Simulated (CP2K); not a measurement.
# SnSe (SMILES [Se][Sn]) at PBE/DZVP-MOLOPT-SR-GTH (core potential)

Aim: the energy change on altering one bond length of SnSe at PBE/DZVP-MOLOPT-SR-GTH (core potential), from 2 runs. 

Program for the calculation: CP2K 2026.2.

4 further runs of the same task are left out: 4 that didn't finish.

## 1. The molecule

SnSe: 2 atoms, total charge 0, spin state singlet. SMILES: `[Se][Sn]`. Geometry: relaxed at PBE0-D4/def2-TZVP.

Bond lengths: Se1–Sn2 2.325 Å.

## 2. A single-point energy at PBE/DZVP-MOLOPT-SR-GTH (core potential)

Input file mol.inp:

```
&global
    project mol
    run_type ENERGY
    print_level MEDIUM
&end global

&force_eval
    method Quickstep
    &dft
        basis_set_file_name BASIS_MOLOPT
        potential_file_name GTH_POTENTIALS
        &qs
            method GPW
            eps_default 1.0E-10
        &end qs
        &mgrid
            cutoff 400
            rel_cutoff 50
            ngrids 4
        &end mgrid
        &poisson
            periodic NONE
            poisson_solver MULTIPOLE
        &end poisson
        &scf
            scf_guess ATOMIC
            eps_scf 1.0E-06
            max_scf 40
            &ot
                minimizer CG
                preconditioner FULL_SINGLE_INVERSE
            &end ot
            &outer_scf
                eps_scf 1.0E-06
                max_scf 10
            &end outer_scf
        &end scf
        &xc
            &xc_functional PBE
            &end xc_functional
        &end xc
        &print
            &moments
                periodic F
                reference COM
                max_moment 1
            &end moments
            &mo_cubes
                nlumo 3
                nhomo -1
                write_cube F
            &end mo_cubes
            &hirshfeld OFF
            &end hirshfeld
        &end print
    &end dft
    &subsys
        &cell
            abc 7 7 9.3
            periodic NONE
        &end cell
        &coord
            UNIT bohr
            Se     0.0000000     0.0000000     0.0123399
            Sn     0.0000000     0.0000000     4.4064823
        &end coord
        &topology
            &center_coordinates
            &end center_coordinates
        &end topology
        &kind Se
            basis_set DZVP-MOLOPT-SR-GTH-q6
            potential GTH-PBE-q6
        &end kind
        &kind Sn
            basis_set DZVP-MOLOPT-SR-GTH-q4
            potential GTH-PBE-q4
        &end kind
    &end subsys
&end force_eval
```

The run is started by

```sh
$ OMP_NUM_THREADS=1 cp2k.psmp -i mol.inp > mol.out 2>&1
```

Standard output, shortened:

```text
CP2K| version string:                                       CP2K version 2026.2
[...]
 GLOBAL| Method name                                                        CP2K
[...]
 GLOBAL| Run type                                                         ENERGY
[...]
 DFT| Spin restricted Kohn-Sham (RKS) calculation                            RKS
 DFT| Multiplicity                                                             1
[...]
 DFT| Charge                                                                   0
[...]
 FUNCTIONAL| PBE:
 QS| Method:                                                                 GPW
[...]
 QS| Density cutoff [a.u.]:                                                200.0
[...]
 QS| Relative density cutoff [a.u.]:                                        25.0
[...]
                             - Atoms:                                          2
[...]
                             - Spherical basis functions:                     26
[...]
 Number of electrons:                                                         10
[...]
     1 OT CG       0.80E-01    0.6     0.17603642       -12.4421985102 -1.24E+01
[...]
    24 OT CG       0.12E+00    0.7     0.00000072       -12.8876873065 -1.13E-11
  *** SCF run converged in    24 steps ***
[...]
  Overlap energy of the core charge distribution:               0.00000015319352
  Self energy of the core charge distribution:                -27.37293166653674
  Core Hamiltonian energy:                                      5.95595925708429
  Hartree energy:                                              11.52494026402218
  Exchange-correlation energy:                                 -2.99565531428323
  Total energy:                                               -12.88768730651998
[...]
                     Mulliken Population Analysis
 #  Atom  Element  Kind  Atomic population                           Net charge
       1     Se       1          6.285218                             -0.285218
       2     Sn       2          3.714782                              0.285218
 # Total charge                             10.000000                  0.000000
[...]
  Dipole moment [Debye]
    X= -0.1963475E-05 Y= -0.5886308E-05 Z=  0.2541185E+01  Total=      2.5411847
[...]
 HOMO - LUMO gap [eV] :    2.934159
 ENERGY| Total FORCE_EVAL ( QS ) energy [hartree]            -12.887687306519979
[...]
```

It took 26 s on 1 thread of Arm Neoverse V1, shared host; peak memory 0.47 GiB.

## 3. The distorted shape

Input file calc.inp:

```
&FORCE_EVAL
   METHOD QS
   &DFT
      BASIS_SET_FILE_NAME BASIS_MOLOPT
      POTENTIAL_FILE_NAME GTH_POTENTIALS
      &QS
         METHOD GPW
         EPS_DEFAULT 1.0E-10
      &END QS
      &MGRID
         CUTOFF 400
         REL_CUTOFF 50
         NGRIDS 4
      &END MGRID
      &POISSON
         PERIODIC NONE
         POISSON_SOLVER MULTIPOLE
      &END POISSON
      &SCF
         SCF_GUESS ATOMIC
         EPS_SCF 1.0E-06
         MAX_SCF 30
         &OT
            MINIMIZER DIIS
            PRECONDITIONER FULL_ALL
         &END OT
         &OUTER_SCF
            EPS_SCF 1.0E-06
            MAX_SCF 8
         &END OUTER_SCF
      &END SCF
      &XC
         &XC_FUNCTIONAL PBE
         &END XC_FUNCTIONAL
      &END XC
      &PRINT
         &MOMENTS
            PERIODIC F
            REFERENCE COM
            MAX_MOMENT 1
         &END MOMENTS
         &MO_CUBES
            NLUMO 5
            NHOMO -1
            WRITE_CUBE F
         &END MO_CUBES
         &HIRSHFELD OFF
         &END HIRSHFELD
      &END PRINT
   &END DFT
   &SUBSYS
      &CELL
         ABC 7 7 9.7
         PERIODIC NONE
      &END CELL
      &COORD
         Se     0.000000     0.000000    -0.342290
         Sn     0.000000     0.000000     2.331810
      &END COORD
      &TOPOLOGY
         &CENTER_COORDINATES
         &END CENTER_COORDINATES
      &END TOPOLOGY
      &KIND Se
         BASIS_SET DZVP-MOLOPT-SR-GTH-q6
         POTENTIAL GTH-PBE-q6
      &END KIND
      &KIND Sn
         BASIS_SET DZVP-MOLOPT-SR-GTH-q4
         POTENTIAL GTH-PBE-q4
      &END KIND
   &END SUBSYS
&END FORCE_EVAL
&GLOBAL
   PROJECT calc
   RUN_TYPE ENERGY
   PRINT_LEVEL MEDIUM
&END GLOBAL
```

The run is started by

```sh
$ OMP_NUM_THREADS=1 cp2k.psmp -i calc.inp -o calc.out
```

Standard output, shortened:

```text
CP2K| version string:                                       CP2K version 2026.2
[...]
 GLOBAL| Method name                                                        CP2K
[...]
 GLOBAL| Run type                                                         ENERGY
[...]
 DFT| Spin restricted Kohn-Sham (RKS) calculation                            RKS
 DFT| Multiplicity                                                             1
[...]
 DFT| Charge                                                                   0
[...]
 FUNCTIONAL| PBE:
 QS| Method:                                                                 GPW
[...]
 QS| Density cutoff [a.u.]:                                                200.0
[...]
 QS| Relative density cutoff [a.u.]:                                        25.0
[...]
                             - Atoms:                                          2
[...]
                             - Spherical basis functions:                     26
[...]
 Number of electrons:                                                         10
[...]
     1 OT DIIS     0.15E+00    0.6     0.20042287       -12.4715982475 -1.25E+01
[...]
    18 OT DIIS     0.15E+00    0.6     0.00000093       -12.8660702232 -3.56E-11
  *** SCF run converged in    18 steps ***
[...]
  Overlap energy of the core charge distribution:               0.00000000080740
  Self energy of the core charge distribution:                -27.37293166653674
  Core Hamiltonian energy:                                      5.79389056022710
  Hartree energy:                                              11.64217634808075
  Exchange-correlation energy:                                 -2.92920546580173
  Total energy:                                               -12.86607022322322
[...]
                     Mulliken Population Analysis
 #  Atom  Element  Kind  Atomic population                           Net charge
       1     Se       1          6.295232                             -0.295232
       2     Sn       2          3.704768                              0.295232
 # Total charge                             10.000000                 -0.000000
[...]
  Dipole moment [Debye]
    X=  0.7151467E-05 Y= -0.4240222E-06 Z=  0.3671656E+01  Total=      3.6716563
[...]
 HOMO - LUMO gap [eV] :    1.865661
 ENERGY| Total FORCE_EVAL ( QS ) energy [hartree]            -12.866070223223224
[...]
```

Run time: 13 s. Hardware: 1 thread of Arm Neoverse V1, shared host; peak memory 0.47 GiB.

## 4. Outcome

Level: PBE/DZVP-MOLOPT-SR-GTH (core potential).

```
                                                           quantity         value
                                          first shape: total energy  -12.88769 Eh
                                         first shape: dipole moment        2.54 D
                                           first shape: HOMO energy      -5.79 eV
                                           first shape: LUMO energy      -2.85 eV
                                         first shape: HOMO–LUMO gap       2.93 eV
                                      distorted shape: total energy  -12.86607 Eh
                                     distorted shape: dipole moment        3.67 D
                                       distorted shape: HOMO energy      -5.25 eV
                                       distorted shape: LUMO energy      -3.38 eV
                                     distorted shape: HOMO–LUMO gap       1.87 eV
energy change with the Se1–Sn2 bond stretched from 2.325 to 2.674 Å      0.588 eV
```

In words: With the Se1–Sn2 bond stretched from 2.325 to 2.674 Å the energy rises by 0.59 eV (13.6 kcal/mol). The first shape isn't relaxed at this level, so the change isn't measured from a minimum.
